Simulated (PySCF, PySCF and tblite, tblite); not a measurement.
**C5H10N2: a path driven as rotation about a bond, and NMR exchange**

How fast is rotation about a bond in C5H10N2 (`C/N=C\C=C\NC`), and when do the exchanging lines merge?

Computed with tblite 0.8.0 (tight binding) and PySCF 2.14.0 (DFT, with response routines of our own); each step states its level. Atoms count from 0 throughout.

## 1. The starting structure

17 atoms, charge 0, multiplicity 1; geometry from: force field or distance geometry start.

Bonds of the start (Å): C0–H7 1.10, C0–H8 1.09, C0–H9 1.09, C0–N1 1.45, C2–C3 1.50, C2–H10 1.10, C3–C4 1.34, C3–H11 1.07, C4–H12 1.09, C4–N5 1.38, C6–H14 1.10, C6–H15 1.10, C6–H16 1.09, N1–C2 1.27, N5–C6 1.44, N5–H13 1.02.

## 2. GFN2-xTB relaxation, start minimum

Job settings and geometry (Å):

```
{"job": {"xc": "GFN2-xTB", "basis": "xTB", "kind": "relax"}, "charge": 0, "multiplicity": 1}
C      3.254000     0.210900    -0.910300
N      2.742800    -0.855100    -0.073400
C      1.492900    -0.941600     0.160800
C      0.395400    -0.053600    -0.345100
C     -0.866300    -0.323100     0.031000
N     -1.984500     0.388300    -0.353500
C     -3.275000     0.269800     0.277600
H      3.032000     1.202500    -0.478000
H      4.338800     0.125700    -0.987100
H      2.835200     0.146800    -1.919700
H      1.149700    -1.771200     0.802900
H      0.641800     0.766000    -0.979500
H     -1.104800    -1.166900     0.677700
H     -1.792700     1.282700    -0.803600
H     -3.257600     0.709600     1.287500
H     -3.582700    -0.781200     0.365600
H     -4.025900     0.802200    -0.306300
```

Command:

```sh
OMP_NUM_THREADS=1 python ens_run.py task.json out
```

One launch serves the whole session.

Standard output:

```text
step      E/eV     max force
  0    -587.63724    2.092
  1    -587.70644    0.586
  2    -587.72237    0.475
  3    -587.73670    0.333
  4    -587.74015    0.195
  5    -587.74393    0.174
  6    -587.74709    0.194
  7    -587.74911    0.143
  8    -587.75041    0.091
  9    -587.75145    0.098
 10    -587.75222    0.075
 11    -587.75268    0.048
 12    -587.75297    0.044
 13    -587.75320    0.036
 14    -587.75341    0.039
 15    -587.75359    0.033
 16    -587.75372    0.027
 17    -587.75384    0.032
 18    -587.75395    0.027
 19    -587.75407    0.031
 20    -587.75421    0.032
 21    -587.75438    0.029
 22    -587.75458    0.039
 23    -587.75484    0.041
 24    -587.75516    0.044
 25    -587.75551    0.058
 26    -587.75586    0.064
 27    -587.75626    0.057
 28    -587.75671    0.061
 29    -587.75720    0.055
 30    -587.75771    0.059
 31    -587.75820    0.054
 32    -587.75861    0.049
 33    -587.75893    0.052
 34    -587.75922    0.045
 35    -587.75950    0.040
 36    -587.75971    0.040
 37    -587.75986    0.036
 38    -587.75997    0.043
 39    -587.76010    0.030
 40    -587.76024    0.028
 41    -587.76033    0.028
 42    -587.76040    0.025
 43    -587.76050    0.025
 44    -587.76058    0.027
 45    -587.76065    0.027
 46    -587.76073    0.025
 47    -587.76085    0.043
 48    -587.76104    0.051
 49    -587.76121    0.037
 50    -587.76131    0.020
 51    -587.76137    0.019
 52    -587.76142    0.022
 53    -587.76147    0.018
 54    -587.76150    0.012
 55    -587.76152    0.012
 56    -587.76153    0.011
 57    -587.76155    0.012
 58    -587.76157    0.009
 59    -587.76159    0.011
 60    -587.76161    0.014
 61    -587.76164    0.016
 62    -587.76167    0.015
 63    -587.76172    0.012
 64    -587.76175    0.012
 65    -587.76178    0.013
 66    -587.76180    0.010
 67    -587.76183    0.012
 68    -587.76185    0.009
 69    -587.76186    0.008
 70    -587.76187    0.007
 71    -587.76188    0.006
 72    -587.76189    0.009
 73    -587.76191    0.007
 74    -587.76191    0.005
 75    -587.76192    0.004
 76    -587.76192    0.003
 77    -587.76192    0.003
```

Relaxing gained 0.125 eV and moved the atoms by 0.13 Å on average (rms).

## 3. Relaxed scan, rotation

Job settings and geometry (Å):

```
{"job": {"xc": "GFN2-xTB", "basis": "xTB", "coordinate": [["t", [3, 2, 1, 0], 0.5], ["t", [10, 2, 1, 0], 0.5]], "kind": "drive"}, "charge": 0, "multiplicity": 1}
C      3.239762     0.218022    -0.909081
N      2.705932    -0.875237    -0.141582
C      1.461407    -0.959991     0.099498
C      0.391351    -0.080545    -0.284828
C     -0.887462    -0.325104     0.059788
N     -1.956306     0.417921    -0.322171
C     -3.255274     0.291418     0.281583
H      3.026920     1.188213    -0.448053
H      4.320733     0.085661    -0.960260
H      2.840633     0.231505    -1.928494
H      1.169950    -1.828096     0.686278
H      0.628313     0.796708    -0.870362
H     -1.133646    -1.201561     0.645763
H     -1.755225     1.301941    -0.765657
H     -3.371051     0.934700     1.162660
H     -3.409743    -0.742469     0.586756
H     -4.023291     0.558943    -0.445034
```

Standard output:

```text
point  coordinate     E/eV
  0    103.700     -587.70231
  1    117.700     -587.52910
  2    132.100     -587.29997
  3    147.000     -586.97353
  4    164.700     -586.81614
  5    179.800     -586.81805
  6    194.800     -586.81792
  7    212.500     -586.97724
  8    227.800     -587.34179
  9    241.900     -587.61681
 10    255.800     -587.78607
 11    269.700     -587.84019
```

The highest point is number 4, 20.4 kcal/mol above the first.

## 4. Nudged elastic band, leg 1

The job, as its differences from that of step 3:

```diff
@@ -1,2 +1,2 @@
-{"job": {"xc": "GFN2-xTB", "basis": "xTB", "coordinate": [["t", [3, 2, 1, 0], 0.5], ["t", [10, 2, 1, 0], 0.5]], "kind": "drive"}, "charge": 0, "multiplicity": 1}
+{"job": {"xc": "GFN2-xTB", "basis": "xTB", "kind": "neb"}, "charge": 0, "multiplicity": 1}
 C      3.239762     0.218022    -0.909081
```

Standard output:

```text
image   E - E0 / eV
  0       0.0000
  1       0.0121
  2       0.1987
  3       1.1400
  4       0.1274
  5      -0.0431
  6      -0.0843
```

Hardware: 1 thread of Arm Neoverse V1, shared host.

The run did not converge, so its numbers are no properties of the molecule.

## 5. Saddle search, leg 1

Job settings and geometry (Å):

```
{"job": {"xc": "GFN2-xTB", "basis": "xTB", "kind": "saddle"}, "charge": 0, "multiplicity": 1}
C      3.742737     0.129698    -0.637149
N      2.474731    -0.319933    -0.325188
C      1.331265    -0.615644     0.050035
C      0.117144     0.090990    -0.307445
C     -1.081720    -0.278967     0.168232
N     -2.275422     0.301704    -0.144344
C     -3.425772     0.156344     0.708748
H      3.779830     1.217020    -0.829657
H      4.470933    -0.113143     0.155489
H      4.066610    -0.380308    -1.548461
H      1.160896    -1.507145     0.693669
H      0.210355     0.948932    -0.958870
H     -1.162819    -1.141009     0.818532
H     -2.210475     1.185152    -0.629828
H     -3.418340     0.859915     1.550759
H     -3.448373    -0.855870     1.109247
H     -4.331581     0.322263     0.126232
```

Standard output:

```text
step      E/eV     max force
  0    -586.81614   0.1841
  1    -586.81839   0.1059
  2    -586.81870   0.1029
  3    -586.81941   0.0415
  4    -586.81921   0.0590
  5    -586.81953   0.0145
  6    -586.81949   0.0453
  7    -586.81959   0.0094
  8    -586.81960   0.0010
lowest wavenumbers (cm-1): -447.1 62.3 68.2 117.2 123.7 168.9
```

Hardware: 1 thread of Arm Neoverse V1, shared host.

Point group C1; 1 imaginary mode, 447i cm⁻¹, carried by N1, C0. Steps downhill from it reached both ends.

At the saddle the angle C0–N1–C2 (179°) is nearly straight.

## 6. Shieldings, start: PBE0/pcSseg-1

Job settings and geometry (Å):

```
{"job": {"kind": "nmr", "xc": "PBE0", "basis": "pcSseg-1", "pop": false}, "charge": 0, "multiplicity": 1}
C      3.239762     0.218022    -0.909081
N      2.705932    -0.875237    -0.141582
C      1.461407    -0.959991     0.099498
C      0.391351    -0.080545    -0.284828
C     -0.887462    -0.325104     0.059788
N     -1.956306     0.417921    -0.322171
C     -3.255274     0.291418     0.281583
H      3.026920     1.188213    -0.448053
H      4.320733     0.085661    -0.960260
H      2.840633     0.231505    -1.928494
H      1.169950    -1.828096     0.686278
H      0.628313     0.796708    -0.870362
H     -1.133646    -1.201561     0.645763
H     -1.755225     1.301941    -0.765657
H     -3.371051     0.934700     1.162660
H     -3.409743    -0.742469     0.586756
H     -4.023291     0.558943    -0.445034
```

Standard output:

```text
coarse grid: 13760 points
cycle   1  E = -305.5051846475  dE =  9.141e-01  |g| = 4.543e-01  |ddm| = 3.628e+00
cycle   2  E = -305.4189084746  dE =  8.628e-02  |g| = 7.520e-01  |ddm| = 1.757e+00
cycle   3  E = -305.5614062928  dE = -1.425e-01  |g| = 1.569e-01  |ddm| = 1.202e+00
cycle   4  E = -305.5670297746  dE = -5.623e-03  |g| = 4.061e-02  |ddm| = 1.698e-01
cycle   5  E = -305.5674022638  dE = -3.725e-04  |g| = 1.300e-02  |ddm| = 5.994e-02
cycle   6  E = -305.5674360704  dE = -3.381e-05  |g| = 5.521e-03  |ddm| = 1.614e-02
cycle   7  E = -305.5674430415  dE = -6.971e-06  |g| = 1.371e-03  |ddm| = 5.128e-03
final grid: 131744 points
cycle   8  E = -305.6066025008  dE = -5.047e-05  |g| = 9.388e-03  |ddm| = 4.585e-02
cycle   9  E = -305.6065956744  dE =  6.826e-06  |g| = 1.112e-02  |ddm| = 1.812e-02
cycle  10  E = -305.6066231724  dE = -2.750e-05  |g| = 2.166e-03  |ddm| = 9.649e-03
cycle  11  E = -305.6066242787  dE = -1.106e-06  |g| = 2.887e-04  |ddm| = 2.013e-03
cycle  12  E = -305.6066242934  dE = -1.470e-08  |g| = 1.449e-04  |ddm| = 4.024e-04
cycle  13  E = -305.6066242976  dE = -4.170e-09  |g| = 4.023e-05  |ddm| = 1.639e-04
cycle  14  E = -305.6066242978  dE = -2.775e-10  |g| = 1.856e-05  |ddm| = 5.151e-05
converged SCF energy = -305.6066242978

GIAO shielding tensors (ppm)
atom      isotropic    diamagn.    paramagn.     s11        s22        s33       span
  0 C      147.988     249.036    -101.048    130.601    134.188    179.174     48.573
  1 N      -68.247     326.345    -394.591   -394.595    -87.169    277.023    671.618
  2 C       22.608     251.394    -228.786    -88.953     45.376    111.400    200.353
  3 C       89.725     259.266    -169.540     12.740     91.364    165.071    152.331
  4 C       33.386     256.282    -222.896    -57.896     37.863    120.191    178.087
  5 N      177.383     326.310    -148.927    118.039    180.490    233.619    115.580
  6 C      150.267     241.490     -91.222    130.656    133.134    187.011     56.355
  7 H       28.740      31.385      -2.645     25.275     28.049     32.897      7.622
  8 H       27.629      27.985      -0.356     23.841     27.224     31.823      7.982
  9 H       28.740      30.693      -1.952     25.319     27.884     33.017      7.698
 10 H       24.102      31.382      -7.280     21.410     23.500     27.395      5.985
 11 H       26.439      36.293      -9.854     23.593     23.930     31.793      8.200
 12 H       25.586      34.332      -8.745     23.538     24.374     28.846      5.308
 13 H       28.770      36.116      -7.346     20.733     30.510     35.068     14.335
 14 H       28.533      27.307       1.225     23.702     26.683     35.212     11.510
 15 H       28.896      27.784       1.112     25.490     27.398     33.801      8.311
 16 H       28.613      26.077       2.536     24.141     26.760     34.938     10.797
```

Wall time 22 s (1 thread of Arm Neoverse V1, shared host); peak memory 0.94 GiB.

Key values: HOMO -5.76 eV, LUMO -0.37 eV; dipole 5.45 D.

## 7. Shieldings, saddle of leg 1: PBE0/pcSseg-1

Job settings and geometry (Å):

```
{"job": {"kind": "nmr", "xc": "PBE0", "basis": "pcSseg-1", "pop": false}, "charge": 0, "multiplicity": 1}
C      3.751932     0.100828    -0.681325
N      2.485599    -0.263312    -0.269490
C      1.349708    -0.568561     0.119154
C      0.132227     0.135811    -0.230528
C     -1.072309    -0.247526     0.221615
N     -2.264855     0.316426    -0.124126
C     -3.454961     0.123297     0.662266
H      3.845678     1.187709    -0.848298
H      4.534489    -0.214046     0.031192
H      3.954123    -0.396597    -1.634157
H      1.189325    -1.446320     0.782927
H      0.228577     0.994542    -0.880172
H     -1.156994    -1.109001     0.872615
H     -2.203768     1.198430    -0.612225
H     -3.506167     0.798460     1.526208
H     -3.479859    -0.903050     1.026088
H     -4.332745     0.292910     0.038256
```

Standard output:

```text
coarse grid: 13760 points
cycle   1  E = -305.4675994779  dE =  1.007e+00  |g| = 4.679e-01  |ddm| = 3.668e+00
cycle   2  E = -305.3841359876  dE =  8.346e-02  |g| = 7.542e-01  |ddm| = 1.718e+00
cycle   3  E = -305.5220149649  dE = -1.379e-01  |g| = 1.562e-01  |ddm| = 1.281e+00
cycle   4  E = -305.5278454546  dE = -5.830e-03  |g| = 3.542e-02  |ddm| = 1.942e-01
cycle   5  E = -305.5281324290  dE = -2.870e-04  |g| = 1.120e-02  |ddm| = 5.182e-02
cycle   6  E = -305.5281592770  dE = -2.685e-05  |g| = 4.142e-03  |ddm| = 1.230e-02
cycle   7  E = -305.5281630273  dE = -3.750e-06  |g| = 1.389e-03  |ddm| = 4.820e-03
final grid: 131744 points
cycle   8  E = -305.5661006104  dE = -3.445e-05  |g| = 8.707e-03  |ddm| = 3.457e-02
cycle   9  E = -305.5660932751  dE =  7.335e-06  |g| = 1.063e-02  |ddm| = 1.839e-02
cycle  10  E = -305.5661182503  dE = -2.498e-05  |g| = 2.102e-03  |ddm| = 9.956e-03
cycle  11  E = -305.5661193102  dE = -1.060e-06  |g| = 1.858e-04  |ddm| = 1.976e-03
cycle  12  E = -305.5661193158  dE = -5.624e-09  |g| = 1.118e-04  |ddm| = 2.384e-04
cycle  13  E = -305.5661193184  dE = -2.558e-09  |g| = 2.419e-05  |ddm| = 1.189e-04
cycle  14  E = -305.5661193185  dE = -8.436e-11  |g| = 1.367e-05  |ddm| = 3.289e-05
converged SCF energy = -305.5661193185

GIAO shielding tensors (ppm)
atom      isotropic    diamagn.    paramagn.     s11        s22        s33       span
  0 C      149.589     242.092     -92.503    134.292    142.976    171.499     37.207
  1 N     -124.708     337.921    -462.629   -696.050    -46.143    368.069   1064.120
  2 C       47.000     252.726    -205.727    -18.560     45.623    113.937    132.497
  3 C       73.701     256.204    -182.503      3.768     85.459    131.877    128.109
  4 C       31.410     257.337    -225.927    -65.609     32.237    127.603    193.212
  5 N      182.148     325.298    -143.150    128.401    181.197    236.847    108.446
  6 C      150.199     241.203     -91.005    130.600    133.590    186.406     55.806
  7 H       26.417      28.629      -2.212     21.397     26.506     31.347      9.950
  8 H       26.388      25.863       0.525     21.828     25.884     31.452      9.624
  9 H       26.623      27.260      -0.637     24.015     25.625     30.230      6.216
 10 H       22.840      31.004      -8.164     19.435     22.473     26.610      7.175
 11 H       26.882      35.685      -8.803     24.400     25.265     30.982      6.582
 12 H       25.601      34.530      -8.928     23.382     24.500     28.922      5.540
 13 H       29.043      35.756      -6.713     20.965     30.544     35.621     14.656
 14 H       28.605      27.091       1.514     23.868     26.752     35.197     11.329
 15 H       28.926      27.635       1.291     25.518     27.387     33.873      8.355
 16 H       28.665      25.841       2.824     24.292     26.808     34.895     10.603
```

It took 20 s on 1 thread of Arm Neoverse V1, shared host; peak memory 0.8 GiB.

In short: HOMO -4.85 eV, LUMO -0.02 eV; dipole 2.99 D.

## 8. Shieldings, end: PBE0/pcSseg-1

Job settings and geometry (Å):

```
{"job": {"kind": "nmr", "xc": "PBE0", "basis": "pcSseg-1", "pop": false}, "charge": 0, "multiplicity": 1}
C      3.681596    -0.167423    -0.770559
N      2.392211     0.397407    -1.002941
C      1.370944    -0.111199    -0.451293
C      0.060494     0.424229    -0.651434
C     -1.032383    -0.095652    -0.063218
N     -2.307904     0.324023    -0.276384
C     -3.389027    -0.011159     0.611630
H      4.326092     0.602260    -0.340672
H      3.667353    -1.041780    -0.101368
H      4.111535    -0.458274    -1.731265
H      1.440984    -0.989555     0.214962
H     -0.017632     1.277503    -1.308396
H     -0.945068    -0.949748     0.596757
H     -2.406586     1.190634    -0.784819
H     -3.457788     0.671885     1.467678
H     -3.242378    -1.022225     0.989074
H     -4.331847     0.023291     0.065225
```

Standard output:

```text
coarse grid: 13760 points
cycle   1  E = -305.5127467852  dE =  9.237e-01  |g| = 4.543e-01  |ddm| = 3.637e+00
cycle   2  E = -305.4220306706  dE =  9.072e-02  |g| = 7.616e-01  |ddm| = 1.512e+00
cycle   3  E = -305.5673406493  dE = -1.453e-01  |g| = 1.589e-01  |ddm| = 1.031e+00
cycle   4  E = -305.5731444211  dE = -5.804e-03  |g| = 3.900e-02  |ddm| = 1.638e-01
cycle   5  E = -305.5734865576  dE = -3.421e-04  |g| = 1.189e-02  |ddm| = 4.917e-02
cycle   6  E = -305.5735164844  dE = -2.993e-05  |g| = 4.501e-03  |ddm| = 1.246e-02
cycle   7  E = -305.5735209040  dE = -4.420e-06  |g| = 1.488e-03  |ddm| = 4.468e-03
final grid: 131744 points
cycle   8  E = -305.6112471288  dE = -3.291e-05  |g| = 8.666e-03  |ddm| = 3.112e-02
cycle   9  E = -305.6112393638  dE =  7.765e-06  |g| = 1.066e-02  |ddm| = 1.558e-02
cycle  10  E = -305.6112645304  dE = -2.517e-05  |g| = 2.090e-03  |ddm| = 8.807e-03
cycle  11  E = -305.6112655850  dE = -1.055e-06  |g| = 1.921e-04  |ddm| = 1.878e-03
cycle  12  E = -305.6112655913  dE = -6.259e-09  |g| = 1.089e-04  |ddm| = 2.100e-04
cycle  13  E = -305.6112655937  dE = -2.440e-09  |g| = 2.059e-05  |ddm| = 8.337e-05
cycle  14  E = -305.6112655938  dE = -5.093e-11  |g| = 1.337e-05  |ddm| = 2.620e-05
converged SCF energy = -305.6112655938

GIAO shielding tensors (ppm)
atom      isotropic    diamagn.    paramagn.     s11        s22        s33       span
  0 C      135.284     245.685    -110.401    106.813    120.544    178.495     71.682
  1 N      -77.424     325.655    -403.080   -422.107    -63.480    253.314    675.421
  2 C       24.657     255.057    -230.401    -69.295     48.627     94.637    163.932
  3 C       77.848     254.760    -176.912      5.540     87.887    140.117    134.577
  4 C       34.510     257.436    -222.927    -62.968     44.328    122.170    185.138
  5 N      180.525     324.774    -144.250    122.409    180.872    238.293    115.883
  6 C      150.222     241.782     -91.560    130.663    133.278    186.725     56.062
  7 H       27.827      27.623       0.204     24.841     26.532     32.107      7.267
  8 H       28.843      29.336      -0.493     27.102     27.257     32.170      5.068
  9 H       27.821      27.136       0.685     24.810     26.525     32.127      7.317
 10 H       24.066      33.878      -9.812     22.318     24.251     25.629      3.311
 11 H       26.108      34.747      -8.639     23.974     24.301     30.049      6.075
 12 H       25.526      35.258      -9.732     23.245     24.052     29.281      6.037
 13 H       28.891      34.855      -5.964     20.821     30.415     35.437     14.616
 14 H       28.573      27.422       1.150     23.799     26.703     35.217     11.418
 15 H       28.935      28.148       0.787     25.502     27.446     33.857      8.355
 16 H       28.640      25.742       2.898     24.197     26.756     34.969     10.772
```

It took 18 s on 1 thread of Arm Neoverse V1, shared host; peak memory 0.8 GiB.

In short: HOMO -5.57 eV, LUMO -0.15 eV; dipole 3.82 D.

[end of part 1 of 2]
